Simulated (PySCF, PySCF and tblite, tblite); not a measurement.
# C₆H₁₂O: conformers and averaged spectra, part 3 of 3

PySCF and tblite. Atoms count from 0.

### 14 Shieldings, conformer 2: B3LYP/pcSseg-1 in cyclohexane

What the job is given:

```
{"job": {"xc": "B3LYP", "basis": "pcSseg-1", "solvent": "cyclohexane", "kind": "nmr", "pop": false}, "charge": 0, "multiplicity": 1}
O      2.589111    -0.249525     0.088994
C      1.244600    -0.104016    -0.325642
C      0.615560     1.178972     0.224068
C     -0.854811     1.270192    -0.171701
C     -1.620403     0.049882     0.330519
C     -0.997889    -1.230203    -0.219131
C      0.472171    -1.323039     0.173952
H      3.073137     0.551292    -0.139488
H      1.201214    -0.078408    -1.428813
H      0.707301     1.171612     1.312581
H      1.160388     2.048990    -0.154904
H     -0.933176     1.323895    -1.260388
H     -1.291071     2.182184     0.240937
H     -2.666743     0.116779     0.025453
H     -1.589039     0.027763     1.422020
H     -1.535096    -2.100322     0.162439
H     -1.083009    -1.235059    -1.308447
H      0.570913    -1.367878     1.259814
H      0.927039    -2.223862    -0.239725
```

The program printed:

```text
coarse grid: 15048 points
cycle   1  E = -310.8823610180  dE =  7.659e-01  |g| = 7.509e-01  |ddm| = 3.756e+00
cycle   2  E = -310.7830043972  dE =  9.936e-02  |g| = 1.053e+00  |ddm| = 1.651e+00
cycle   3  E = -310.9971587609  dE = -2.142e-01  |g| = 7.862e-02  |ddm| = 1.064e+00
cycle   4  E = -310.9979920299  dE = -8.333e-04  |g| = 4.234e-02  |ddm| = 8.845e-02
cycle   5  E = -310.9983880102  dE = -3.960e-04  |g| = 7.443e-03  |ddm| = 4.208e-02
cycle   6  E = -310.9983997883  dE = -1.178e-05  |g| = 1.136e-03  |ddm| = 8.079e-03
cycle   7  E = -310.9984000319  dE = -2.436e-07  |g| = 4.271e-04  |ddm| = 1.126e-03
final grid: 142920 points
cycle   8  E = -311.0672002578  dE = -6.539e-05  |g| = 7.228e-03  |ddm| = 3.612e-02
cycle   9  E = -311.0671896981  dE =  1.056e-05  |g| = 9.874e-03  |ddm| = 1.416e-02
cycle  10  E = -311.0672131363  dE = -2.344e-05  |g| = 8.944e-04  |ddm| = 8.595e-03
cycle  11  E = -311.0672132629  dE = -1.266e-07  |g| = 3.451e-04  |ddm| = 1.037e-03
cycle  12  E = -311.0672132830  dE = -2.007e-08  |g| = 5.981e-05  |ddm| = 2.990e-04
cycle  13  E = -311.0672132837  dE = -6.720e-10  |g| = 6.587e-06  |ddm| = 5.820e-05
converged SCF energy = -311.0672132837

GIAO shielding tensors (ppm)
atom      isotropic    diamagn.    paramagn.     s11        s22        s33       span
  0 O      261.809     387.095    -125.286    213.139    265.055    307.234     94.095
  1 C      103.779     244.770    -140.991     83.708     88.106    139.523     55.815
  2 C      138.566     248.419    -109.852    127.382    134.923    153.395     26.013
  3 C      152.041     247.348     -95.306    147.098    147.751    161.275     14.178
  4 C      150.841     246.785     -95.943    146.097    151.013    155.414      9.317
  5 C      152.073     247.056     -94.983    147.410    148.526    160.282     12.872
  6 C      142.686     246.382    -103.695    132.232    142.579    153.249     21.018
  7 H       30.944      31.083      -0.139     22.419     27.767     42.645     20.225
  8 H       28.073      31.882      -3.809     23.990     29.490     30.738      6.748
  9 H       30.555      31.853      -1.298     27.844     29.300     34.522      6.678
 10 H       30.035      31.237      -1.202     25.926     29.026     35.153      9.227
 11 H       30.552      31.405      -0.853     26.960     28.734     35.962      9.003
 12 H       30.020      29.648       0.373     25.028     28.159     36.874     11.846
 13 H       30.150      29.371       0.778     25.583     28.102     36.764     11.181
 14 H       30.732      31.025      -0.293     27.368     28.584     36.243      8.875
 15 H       29.987      29.336       0.650     25.015     28.071     36.873     11.858
 16 H       30.558      31.103      -0.545     26.977     28.635     36.061      9.084
 17 H       30.617      31.242      -0.625     27.712     29.261     34.878      7.166
 18 H       29.719      29.795      -0.075     25.354     28.538     35.266      9.912
```

Run time: 18 s. Hardware: 1 thread of Intel Xeon 6975P-C, shared host; peak memory 1.1 GiB.

Key values: HOMO -7.31 eV, LUMO 1.20 eV; dipole 1.77 D.

### 15 Shieldings, conformer 3: B3LYP/pcSseg-1 in cyclohexane

What the job is given:

```
{"job": {"xc": "B3LYP", "basis": "pcSseg-1", "solvent": "cyclohexane", "kind": "nmr", "pop": false}, "charge": 0, "multiplicity": 1}
O     -1.953296    -0.631598    -0.881541
C     -1.318245    -0.395436     0.355020
C     -0.872621     1.066002     0.505225
C      0.309251     1.396126    -0.404399
C      1.477755     0.453173    -0.132576
C      1.049397    -0.998401    -0.327220
C     -0.129123    -1.339404     0.582692
H     -1.314429    -0.456067    -1.581497
H     -2.094027    -0.611362     1.099060
H     -1.717311     1.717299     0.272225
H     -0.588815     1.235908     1.545397
H      0.617721     2.429994    -0.236064
H      0.007737     1.314955    -1.452508
H      1.820527     0.592392     0.895256
H      2.310491     0.689217    -0.798761
H      0.773820    -1.163063    -1.372663
H      1.884168    -1.666036    -0.104217
H     -0.454995    -2.365836     0.403393
H      0.182191    -1.258615     1.625715
```

The program printed:

```text
coarse grid: 15048 points
cycle   1  E = -310.8805489826  dE =  7.649e-01  |g| = 7.483e-01  |ddm| = 3.752e+00
cycle   2  E = -310.7800715704  dE =  1.005e-01  |g| = 1.055e+00  |ddm| = 1.526e+00
cycle   3  E = -310.9942721807  dE = -2.142e-01  |g| = 9.182e-02  |ddm| = 9.919e-01
cycle   4  E = -310.9956019106  dE = -1.330e-03  |g| = 4.013e-02  |ddm| = 9.618e-02
cycle   5  E = -310.9959483960  dE = -3.465e-04  |g| = 9.975e-03  |ddm| = 4.135e-02
cycle   6  E = -310.9959695301  dE = -2.113e-05  |g| = 1.445e-03  |ddm| = 1.067e-02
cycle   7  E = -310.9959699571  dE = -4.270e-07  |g| = 4.519e-04  |ddm| = 1.446e-03
final grid: 142920 points
cycle   8  E = -311.0655863895  dE = -5.954e-05  |g| = 7.382e-03  |ddm| = 3.354e-02
cycle   9  E = -311.0655749351  dE =  1.145e-05  |g| = 1.020e-02  |ddm| = 1.449e-02
cycle  10  E = -311.0655997668  dE = -2.483e-05  |g| = 8.670e-04  |ddm| = 8.770e-03
cycle  11  E = -311.0655998834  dE = -1.166e-07  |g| = 3.370e-04  |ddm| = 9.167e-04
cycle  12  E = -311.0655999027  dE = -1.932e-08  |g| = 6.323e-05  |ddm| = 2.903e-04
cycle  13  E = -311.0655999034  dE = -7.551e-10  |g| = 7.573e-06  |ddm| = 6.309e-05
converged SCF energy = -311.0655999034

GIAO shielding tensors (ppm)
atom      isotropic    diamagn.    paramagn.     s11        s22        s33       span
  0 O      282.459     392.757    -110.297    253.612    288.801    304.964     51.352
  1 C      110.754     244.701    -133.947     86.253     99.793    146.216     59.963
  2 C      143.876     247.358    -103.482    133.453    143.746    154.429     20.976
  3 C      157.015     247.133     -90.118    144.739    154.524    171.782     27.043
  4 C      150.596     246.814     -96.217    146.559    150.566    154.664      8.105
  5 C      157.020     247.130     -90.110    144.763    154.521    171.776     27.013
  6 C      143.884     247.357    -103.473    133.442    143.757    154.453     21.011
  7 H       30.144      34.198      -4.055     21.799     29.296     39.336     17.536
  8 H       27.864      30.222      -2.358     24.287     26.775     32.530      8.243
  9 H       29.957      30.007      -0.051     25.897     27.943     36.030     10.133
 10 H       30.354      31.458      -1.104     27.181     28.241     35.641      8.459
 11 H       30.189      29.579       0.610     25.283     27.977     37.307     12.024
 12 H       30.436      31.740      -1.304     27.246     28.974     35.089      7.842
 13 H       30.630      31.001      -0.371     27.051     28.747     36.091      9.041
 14 H       30.089      29.641       0.448     25.516     28.018     36.734     11.218
 15 H       30.436      31.740      -1.304     27.247     28.973     35.089      7.842
 16 H       30.190      29.581       0.609     25.283     27.978     37.308     12.024
 17 H       29.958      30.010      -0.052     25.899     27.944     36.030     10.131
 18 H       30.355      31.459      -1.104     27.181     28.241     35.643      8.461
```

Wall time 19 s (1 thread of Intel Xeon 6975P-C, shared host); peak memory 0.97 GiB.

This run: HOMO -7.27 eV, LUMO 0.92 eV; dipole 1.95 D.

### 16 Shieldings, conformer 4: B3LYP/pcSseg-1 in cyclohexane

What the job is given:

```
{"job": {"xc": "B3LYP", "basis": "pcSseg-1", "solvent": "cyclohexane", "kind": "nmr", "pop": false}, "charge": 0, "multiplicity": 1}
O     -1.703036    -0.941961     0.827430
C     -1.165385    -0.553359    -0.421122
C      0.192877    -1.210405    -0.693051
C      1.237426    -0.741371     0.315933
C      1.373170     0.776895     0.269224
C      0.028006     1.425267     0.579187
C     -1.030505     0.970261    -0.420754
H     -1.692293    -1.903248     0.881203
H     -1.867282    -0.848341    -1.222782
H      0.089089    -2.298944    -0.648385
H      0.509567    -0.946927    -1.704143
H      2.197043    -1.216834     0.101902
H      0.925827    -1.040199     1.319048
H      1.708197     1.083768    -0.724979
H      2.121834     1.105984     0.992705
H     -0.291640     1.135000     1.580906
H      0.116045     2.513033     0.549364
H     -1.996978     1.404082    -0.161910
H     -0.761765     1.296551    -1.427238
```

The program printed:

```text
coarse grid: 15048 points
cycle   1  E = -310.8767255256  dE =  7.715e-01  |g| = 7.607e-01  |ddm| = 3.755e+00
cycle   2  E = -310.7562658492  dE =  1.205e-01  |g| = 1.104e+00  |ddm| = 1.598e+00
cycle   3  E = -310.9948603774  dE = -2.386e-01  |g| = 8.186e-02  |ddm| = 1.064e+00
cycle   4  E = -310.9958530253  dE = -9.926e-04  |g| = 3.963e-02  |ddm| = 9.127e-02
cycle   5  E = -310.9961897370  dE = -3.367e-04  |g| = 9.269e-03  |ddm| = 3.938e-02
cycle   6  E = -310.9962076213  dE = -1.788e-05  |g| = 1.606e-03  |ddm| = 9.375e-03
cycle   7  E = -310.9962081464  dE = -5.251e-07  |g| = 4.406e-04  |ddm| = 1.448e-03
final grid: 142920 points
cycle   8  E = -311.0660360263  dE = -6.294e-05  |g| = 7.458e-03  |ddm| = 3.396e-02
cycle   9  E = -311.0660252111  dE =  1.082e-05  |g| = 9.996e-03  |ddm| = 1.493e-02
cycle  10  E = -311.0660501708  dE = -2.496e-05  |g| = 6.209e-04  |ddm| = 8.737e-03
cycle  11  E = -311.0660502334  dE = -6.263e-08  |g| = 2.766e-04  |ddm| = 7.618e-04
cycle  12  E = -311.0660502452  dE = -1.177e-08  |g| = 8.019e-05  |ddm| = 2.318e-04
cycle  13  E = -311.0660502463  dE = -1.122e-09  |g| = 9.458e-06  |ddm| = 7.378e-05
cycle  14  E = -311.0660502463  dE = -1.694e-11  |g| = 3.532e-06  |ddm| = 9.471e-06
converged SCF energy = -311.0660502463

GIAO shielding tensors (ppm)
atom      isotropic    diamagn.    paramagn.     s11        s22        s33       span
  0 O      273.639     390.906    -117.266    205.078    270.990    344.849    139.771
  1 C      109.630     243.452    -133.822     89.654     95.299    143.936     54.282
  2 C      140.749     248.112    -107.364    129.593    141.031    151.623     22.030
  3 C      156.448     246.344     -89.896    146.445    154.128    168.772     22.327
  4 C      149.482     246.542     -97.059    145.033    149.958    153.456      8.423
  5 C      156.509     245.832     -89.322    147.351    153.971    168.207     20.856
  6 C      144.899     246.459    -101.560    136.594    145.274    152.829     16.235
  7 H       31.333      32.337      -1.004     22.824     27.833     43.342     20.518
  8 H       27.488      30.108      -2.621     23.457     26.448     32.558      9.102
  9 H       30.215      31.082      -0.867     26.362     28.292     35.990      9.628
 10 H       30.276      31.622      -1.346     27.506     28.004     35.319      7.813
 11 H       30.367      29.689       0.678     25.372     28.366     37.363     11.991
 12 H       29.890      31.213      -1.323     26.612     28.773     34.285      7.673
 13 H       30.643      30.831      -0.188     27.163     28.788     35.978      8.815
 14 H       30.051      29.316       0.735     25.538     27.981     36.634     11.095
 15 H       29.818      30.589      -0.771     26.540     28.624     34.291      7.750
 16 H       30.400      29.213       1.186     25.397     28.373     37.429     12.032
 17 H       29.841      29.426       0.415     25.832     27.827     35.865     10.033
 18 H       30.448      30.967      -0.519     27.374     28.225     35.744      8.370
```

Run time: 18 s. Hardware: 1 thread of Intel Xeon 6975P-C, shared host; peak memory 0.99 GiB.

Key values: HOMO -7.27 eV, LUMO 0.97 eV; dipole 1.62 D.

### 17 Boltzmann average: properties at B3LYP/pcSseg-1 in cyclohexane

What the job is given:

```
{"job": {"study": "conf", "smiles": "OC1CCCCC1", "search": {"seed": 1739, "n_embed": 90, "ff_keep": 18, "window": 3.0, "nmax": 10, "temps": [150, 200, 250, 298.15, 400], "t_ref": 298.15, "order": 0.002}, "level": {"nmr": {"xc": "B3LYP", "basis": "pcSseg-1", "solvent": "cyclohexane"}, "change": "B3LYP/pcSseg-1; solvent cyclohexane", "top": 4}, "kind": "conf"}, "charge": 0, "multiplicity": 1}
O      2.589111    -0.249525     0.088994
C      1.244600    -0.104016    -0.325642
C      0.615560     1.178972     0.224068
C     -0.854811     1.270192    -0.171701
C     -1.620403     0.049882     0.330519
C     -0.997889    -1.230203    -0.219131
C      0.472171    -1.323039     0.173952
H      3.073137     0.551292    -0.139488
H      1.201214    -0.078408    -1.428813
H      0.707301     1.171612     1.312581
H      1.160388     2.048990    -0.154904
H     -0.933176     1.323895    -1.260388
H     -1.291071     2.182184     0.240937
H     -2.666743     0.116779     0.025453
H     -1.589039     0.027763     1.422020
H     -1.535096    -2.100322     0.162439
H     -1.083009    -1.235059    -1.308447
H      0.570913    -1.367878     1.259814
H      0.927039    -2.223862    -0.239725
```

The program printed:

```text
conformer  sym    E(xTB)   E(DFT)   G(298.15 K)  weight  dipole/D
    1     Cs      0.000    0.000    0.504   0.2122    1.869
    2     C1      1.180    0.084    0.000   0.4968    1.774
    3     Cs      0.965    0.603    1.188   0.0669    1.954
    4     C1      2.005    0.516    0.472   0.2241    1.618

mean shielding (ppm) by class
class atoms           150 K      200 K      250 K   298.15 K      400 K
  0 O  0            262.681    263.613    264.301    264.793     265.49
  1 C  1            104.773    105.144    105.411      105.6    105.864
  2 C  2,6          140.407    140.591    140.728    140.826    140.965
  3 C  3,5           152.53    152.821    153.032     153.18    153.388
  4 C  4            150.558      150.5     150.46    150.433    150.397
  5 H  7             31.135     31.129     31.123     31.118     31.108
  6 H  8             28.076     28.042     28.018     28.001     27.977
  7 H  9,17           30.58      30.54     30.511     30.491     30.462
  8 H  10,18         29.896     29.929     29.953     29.969     29.993
  9 H  11,16         30.512     30.499     30.489     30.482     30.473
 10 H  12,15          29.99     29.991     29.992     29.994     29.996
 11 H  13            30.226     30.256     30.277     30.292     30.313
 12 H  14            30.637     30.595     30.566     30.545     30.516
```

Run time: 73 s. Hardware: 1 thread of Intel Xeon 6975P-C, shared host. This counts the runs that the step sums up.

Against the first level, at 298 K (shieldings, ppm; largest changes first):

| atoms | wB97X-D/pcSseg-1 in chloroform | B3LYP/pcSseg-1 in cyclohexane | change |
| --- | --- | --- | --- |
| O0 | 278.2 | 264.8 | -13.4 |
| C1 | 114.1 | 105.6 | -8.5 |
| C2, C6 | 148.9 | 140.8 | -8.0 |
| C4 | 158.2 | 150.4 | -7.8 |
| C3, C5 | 160.9 | 153.2 | -7.7 |
| H7 | 30.77 | 31.12 | +0.35 |
| H12, H15 | 30.08 | 29.99 | -0.09 |
| H10, H18 | 30.05 | 29.97 | -0.08 |
| H13 | 30.37 | 30.29 | -0.07 |
| H11, H16 | 30.53 | 30.48 | -0.05 |

Weights: from B3LYP/def2-SVP in chloroform energies 1: 17 %, 2: 51 %, 3: 5 %, 4: 27 %; from B3LYP/pcSseg-1 in cyclohexane energies 1: 21 %, 2: 50 %, 3: 7 %, 4: 22 % (with a dispersion term where the level has one and the same thermal terms, so they don't follow from the SCF energies alone). Times: 2.3 min and 73 s.

### 18 Results

This closing draws on all 3 parts.

| quantity | value |
| --- | --- |
| conformers | 4; the first in weight is no. 2 (C1), 51 % at 298 K |
| root-mean-square dipole | 1.79 D |
| averaged ¹³C shifts (wB97X-D/pcSseg-1 in chloroform) | 73.6, 38.9, 29.5, 26.9 ppm |
| averaged ¹H shifts (wB97X-D/pcSseg-1 in chloroform) | 3.79, 1.76, 1.73, 1.45, 1.32, 1.29, 1.24, 1.05 ppm |

**Reading.** At 298 K conformer 2 holds 51 % of the ensemble (63 % at 150 K, 47 % at 400 K). Among conformers over 5 %, H7 differs by 1.27 ppm, while the average moves by 0.01 ppm from 150 to 400 K. Protons on O, N, S or Se exchange and bind to solvent, so their values hold for the lone molecule only. 
